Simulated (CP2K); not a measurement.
# GeNH3Cl (SMILES [NH2][GeH][Cl]): U-revPBE-D3(BJ)/TZV2P-MOLOPT-PBE-GTH (core potential)

Aim: the energy change on altering one bond length of GeNH3Cl at U-revPBE-D3(BJ)/TZV2P-MOLOPT-PBE-GTH (core potential), from 2 runs. 

Program for the calculation: CP2K 2026.2.

1 further run of the same task is left out (set aside as unsound or not needed).

## 1. Starting point

GeNH3Cl has 6 atoms, charge 0, and is taken as a doublet. As SMILES, `[NH2][GeH][Cl]`. The shape is that of a PBE0-D4/def2-TZVP optimisation. This is one conformer, not always the lowest.

Bond lengths: N1–Ge2 1.836 Å, Ge2–Cl3 2.169 Å, N1–H4 1.011 Å, N1–H5 1.011 Å, Ge2–H6 1.560 Å. Angles: N1–Ge2–Cl3 104.1°, N1–Ge2–H6 106.5°, Cl3–Ge2–H6 107.8°, Ge2–N1–H4 115.7°, Ge2–N1–H5 115.6°, H4–N1–H5 109.9°.

## 2. A single-point energy at U-revPBE-D3(BJ)/TZV2P-MOLOPT-PBE-GTH (core potential)

The input, qs.inp:

```
&FORCE_EVAL
  METHOD Quickstep
  &DFT
    BASIS_SET_FILE_NAME BASIS_MOLOPT_UZH
    POTENTIAL_FILE_NAME POTENTIAL_UZH
    CHARGE 0
    MULTIPLICITY 2
    UKS T
    # Quickstep
    &QS
      METHOD GPW
      EPS_DEFAULT 1.0E-10
    &END QS
    &MGRID
      CUTOFF 400
      REL_CUTOFF 50
      NGRIDS 4
    &END MGRID
    &POISSON
      PERIODIC NONE
      POISSON_SOLVER MULTIPOLE
    &END POISSON
    # SCF settings
    &SCF
      SCF_GUESS ATOMIC
      EPS_SCF 1.0E-05
      MAX_SCF 40
      &OT ON
        MINIMIZER DIIS
        PRECONDITIONER FULL_ALL
      &END OT
      &OUTER_SCF
        EPS_SCF 1.0E-05
        MAX_SCF 2
      &END OUTER_SCF
    &END SCF
    &XC
      &XC_FUNCTIONAL
        &PBE
          PARAMETRIZATION REVPBE
        &END PBE
      &END XC_FUNCTIONAL
      &VDW_POTENTIAL
        POTENTIAL_TYPE PAIR_POTENTIAL
        &PAIR_POTENTIAL
          TYPE DFTD3(BJ)
          PARAMETER_FILE_NAME dftd3.dat
          REFERENCE_FUNCTIONAL revPBE
          R_CUTOFF 15
        &END PAIR_POTENTIAL
      &END VDW_POTENTIAL
    &END XC
    # extra output
    &PRINT
      &MOMENTS
        PERIODIC F
        REFERENCE COM
        MAX_MOMENT 1
      &END MOMENTS
      &MO_CUBES
        NLUMO 2
        NHOMO -1
        WRITE_CUBE F
      &END MO_CUBES
      &HIRSHFELD OFF
      &END HIRSHFELD
    &END PRINT
  &END DFT
  &SUBSYS
    # box in angstrom
    &CELL
      ABC [angstrom] 9.2 10.1 9.7
      PERIODIC NONE
    &END CELL
    &COORD
      UNIT bohr
      N     -0.8433848     0.6007439    -1.4896711
      Ge     0.1424853    -0.2853486     1.7160603
      Cl     2.3489296    -3.6980051     1.1778663
      H     -1.8604354     2.2132472    -1.6278101
      H     -1.6793996    -0.7829135    -2.5080445
      H      1.9713623     1.8313336     2.6442938
    &END COORD
    &TOPOLOGY
      &CENTER_COORDINATES
      &END CENTER_COORDINATES
    &END TOPOLOGY
    &KIND N
      BASIS_SET TZV2P-MOLOPT-PBE-GTH-q5
      POTENTIAL GTH-PBE-q5
    &END KIND
    &KIND Ge
      BASIS_SET TZV2P-MOLOPT-PBE-GTH-q4
      POTENTIAL GTH-PBE-q4
    &END KIND
    &KIND Cl
      BASIS_SET TZV2P-MOLOPT-PBE-GTH-q7
      POTENTIAL GTH-PBE-q7
    &END KIND
    &KIND H
      BASIS_SET TZV2P-MOLOPT-PBE-GTH-q1
      POTENTIAL GTH-PBE-q1
    &END KIND
  &END SUBSYS
&END FORCE_EVAL
&GLOBAL
  PROJECT_NAME qs
  RUN_TYPE ENERGY
  PRINT_LEVEL MEDIUM
&END GLOBAL
```

Started as:

```bash
OMP_NUM_THREADS=1 cp2k.psmp -i qs.inp > qs.out 2>&1
```

Log:

```text
CP2K| version string:                                       CP2K version 2026.2
[...]
 GLOBAL| Method name                                                        CP2K
[...]
 GLOBAL| Run type                                                         ENERGY
[...]
 DFT| Spin unrestricted (spin-polarized) Kohn-Sham calculation               UKS
 DFT| Multiplicity                                                             2
[...]
 DFT| Charge                                                                   0
[...]
 FUNCTIONAL| PBE:
[...]
 QS| Method:                                                                 GPW
[...]
 QS| Density cutoff [a.u.]:                                                200.0
[...]
 QS| Relative density cutoff [a.u.]:                                        25.0
[...]
                             - Atoms:                                          6
[...]
                             - Spherical basis functions:                    129
[...]
 Number of electrons:                                                         10
[...]
     1 OT DIIS     0.15E+00    3.5     0.06403180       -29.5353307146 -2.95E+01
[...]
    18 OT DIIS     0.15E+00    3.7     0.00000581       -30.6750840634 -9.12E-08
  *** SCF run converged in    18 steps ***
[...]
  Overlap energy of the core charge distribution:               0.00000071816810
  Self energy of the core charge distribution:                -71.11960641540200
  Core Hamiltonian energy:                                     18.52132769395533
  Hartree energy:                                              29.64662477961565
  Exchange-correlation energy:                                 -7.71307056556812
  Dispersion energy:                                           -0.01036027417638
  Total energy:                                               -30.67508406340740
[...]
                     Mulliken Population Analysis
 #  Atom  Element  Kind  Atomic population (alpha,beta) Net charge  Spin moment
       1     N        1         2.740217     2.541570    -0.281787     0.198647
       2     Ge       2         1.950619     1.380472     0.668909     0.570146
       3     Cl       3         3.725679     3.639548    -0.365227     0.086130
       4     H        4         0.483104     0.482337     0.034559     0.000767
       5     H        4         0.475018     0.478778     0.046204    -0.003760
       6     H        4         0.625364     0.477295    -0.102659     0.148070
 # Total charge and spin       10.000000     9.000000     0.000000     1.000000
[...]
  Dipole moment [Debye]
    X= -0.2141519E+01 Y=  0.1786212E+01 Z= -0.5575225E+00  Total=      2.8438504
[...]
 WARNING : did not converge in ot_eigensolver
 number of iterations          299  exceeded maximum
 current gradient / target gradient   1.6551704201645513E-004  /    1.0000000000000001E-005
[...]
 WARNING : did not converge in ot_eigensolver
 number of iterations          299  exceeded maximum
 current gradient / target gradient   3.3653679163112466E-004  /    1.0000000000000001E-005
[...]
 HOMO - LUMO gap [eV] :    3.122373
 ENERGY| Total FORCE_EVAL ( QS ) energy [hartree]            -30.675084063407400
[...]
```

Wall time 70 s (1 thread of Intel Xeon at 2.70GHz, shared host); peak memory 1 GiB.

## 3. The distorted shape at the same level

The input, molecule.xyz:

```xyz
6

N     -0.313572     0.537573    -0.626620
Ge     0.208128     0.068673     1.069780
Cl     1.375728    -1.737227     0.784980
H     -0.851772     1.390873    -0.699720
H     -0.888700    -0.414300    -1.327200
H      1.175928     1.188773     1.560980
```

The input, mol.inp:

```
&GLOBAL
 PROJECT_NAME mol
 RUN_TYPE ENERGY
 PRINT_LEVEL MEDIUM
&END GLOBAL

&FORCE_EVAL
 METHOD QUICKSTEP
 &DFT
  BASIS_SET_FILE_NAME BASIS_MOLOPT_UZH
  POTENTIAL_FILE_NAME POTENTIAL_UZH
  CHARGE 0
  MULTIPLICITY 2
  UKS T
  &QS
   METHOD GPW
   EPS_DEFAULT 1.0E-10
  &END QS
  &MGRID
   CUTOFF 400
   REL_CUTOFF 50
   NGRIDS 4
  &END MGRID
  &POISSON
   PERIODIC NONE
   POISSON_SOLVER MULTIPOLE
  &END POISSON
  &SCF
   SCF_GUESS ATOMIC
   EPS_SCF 1.0E-05
   MAX_SCF 40
   &OT ON
    MINIMIZER DIIS
    PRECONDITIONER FULL_ALL
   &END OT
   &OUTER_SCF
    EPS_SCF 1.0E-05
    MAX_SCF 2
   &END OUTER_SCF
  &END SCF
  &XC
   &XC_FUNCTIONAL
    &PBE
     PARAMETRIZATION REVPBE
    &END PBE
   &END XC_FUNCTIONAL
   &VDW_POTENTIAL
    POTENTIAL_TYPE PAIR_POTENTIAL
    &PAIR_POTENTIAL
     TYPE DFTD3(BJ)
     PARAMETER_FILE_NAME dftd3.dat
     REFERENCE_FUNCTIONAL revPBE
     R_CUTOFF 15
    &END PAIR_POTENTIAL
   &END VDW_POTENTIAL
  &END XC
  &PRINT
   &MOMENTS
    PERIODIC F
    REFERENCE COM
    MAX_MOMENT 1
   &END MOMENTS
   &MO_CUBES
    NLUMO 2
    NHOMO -1
    WRITE_CUBE F
   &END MO_CUBES
   &HIRSHFELD OFF
   &END HIRSHFELD
  &END PRINT
 &END DFT
 &SUBSYS
  &CELL
   ABC [angstrom] 9.3 10.1 9.9
   PERIODIC NONE
  &END CELL
  &TOPOLOGY
   COORD_FILE_NAME molecule.xyz
   COORD_FILE_FORMAT XYZ
   &CENTER_COORDINATES
   &END CENTER_COORDINATES
  &END TOPOLOGY
  &KIND N
   BASIS_SET TZV2P-MOLOPT-PBE-GTH-q5
   POTENTIAL GTH-PBE-q5
  &END KIND
  &KIND Ge
   BASIS_SET TZV2P-MOLOPT-PBE-GTH-q4
   POTENTIAL GTH-PBE-q4
  &END KIND
  &KIND Cl
   BASIS_SET TZV2P-MOLOPT-PBE-GTH-q7
   POTENTIAL GTH-PBE-q7
  &END KIND
  &KIND H
   BASIS_SET TZV2P-MOLOPT-PBE-GTH-q1
   POTENTIAL GTH-PBE-q1
  &END KIND
 &END SUBSYS
&END FORCE_EVAL
```

Started as:

```bash
OMP_NUM_THREADS=1 cp2k.psmp -i mol.inp -o mol.out
```

Log, shortened:

```text
CP2K| version string:                                       CP2K version 2026.2
[...]
 GLOBAL| Method name                                                        CP2K
[...]
 GLOBAL| Run type                                                         ENERGY
[...]
 DFT| Spin unrestricted (spin-polarized) Kohn-Sham calculation               UKS
 DFT| Multiplicity                                                             2
[...]
 DFT| Charge                                                                   0
[...]
 FUNCTIONAL| PBE:
[...]
 QS| Method:                                                                 GPW
[...]
 QS| Density cutoff [a.u.]:                                                200.0
[...]
 QS| Relative density cutoff [a.u.]:                                        25.0
[...]
                             - Atoms:                                          6
[...]
                             - Spherical basis functions:                    129
[...]
 Number of electrons:                                                         10
[...]
     1 OT DIIS     0.15E+00    3.2     0.06010150       -29.6239807499 -2.96E+01
[...]
    19 OT DIIS     0.15E+00    4.6     0.00000608       -30.6366829297 -4.88E-08
  *** SCF run converged in    19 steps ***
[...]
  Overlap energy of the core charge distribution:               0.00000061727196
  Self energy of the core charge distribution:                -71.11960641540200
  Core Hamiltonian energy:                                     18.24281558409719
  Hartree energy:                                              29.86527159352220
  Exchange-correlation energy:                                 -7.61466574875355
  Dispersion energy:                                           -0.01049856043385
  Total energy:                                               -30.63668292969805
[...]
                     Mulliken Population Analysis
 #  Atom  Element  Kind  Atomic population (alpha,beta) Net charge  Spin moment
       1     N        1         2.836240     2.621856    -0.458095     0.214384
       2     Ge       2         1.938809     1.375036     0.686155     0.563773
       3     Cl       3         3.726251     3.641332    -0.367582     0.084919
[...]
  Dipole moment [Debye]
    X= -0.2178558E+01 Y=  0.1709638E+01 Z= -0.6605264E+00  Total=      2.8469755
[...]
 HOMO - LUMO gap [eV] :    3.105881
 ENERGY| Total FORCE_EVAL ( QS ) energy [hartree]            -30.636682929698054
[...]
```

Run time: 81 s. Hardware: 1 thread of Intel Xeon at 2.70GHz, shared host; peak memory 1 GiB.

## 4. Outcome

At U-revPBE-D3(BJ)/TZV2P-MOLOPT-PBE-GTH (core potential):

| quantity | value |
| --- | --- |
| first shape: total energy | -30.67508 Eh |
| first shape: dipole moment | 2.84 D |
| first shape: HOMO energy (highest over α and β) | -4.96 eV |
| first shape: LUMO energy (lowest over α and β) | -3.65 eV |
| first shape: dispersion energy | -27.20 kJ/mol |
| first shape: ⟨S²⟩ | 0.753 |
| distorted shape: total energy | -30.63668 Eh |
| distorted shape: dipole moment | 2.85 D |
| distorted shape: HOMO energy (highest over α and β) | -4.91 eV |
| distorted shape: LUMO energy (lowest over α and β) | -3.60 eV |
| distorted shape: dispersion energy | -27.56 kJ/mol |
| distorted shape: ⟨S²⟩ | 0.753 |
| energy change with the N1–H5 bond stretched from 1.011 to 1.314 Å | 1.045 eV |

**Reading.** With the N1–H5 bond stretched from 1.011 to 1.314 Å the energy rises by 1.04 eV (101 kJ/mol). The first shape isn't relaxed at this level, so the change isn't measured from a minimum.
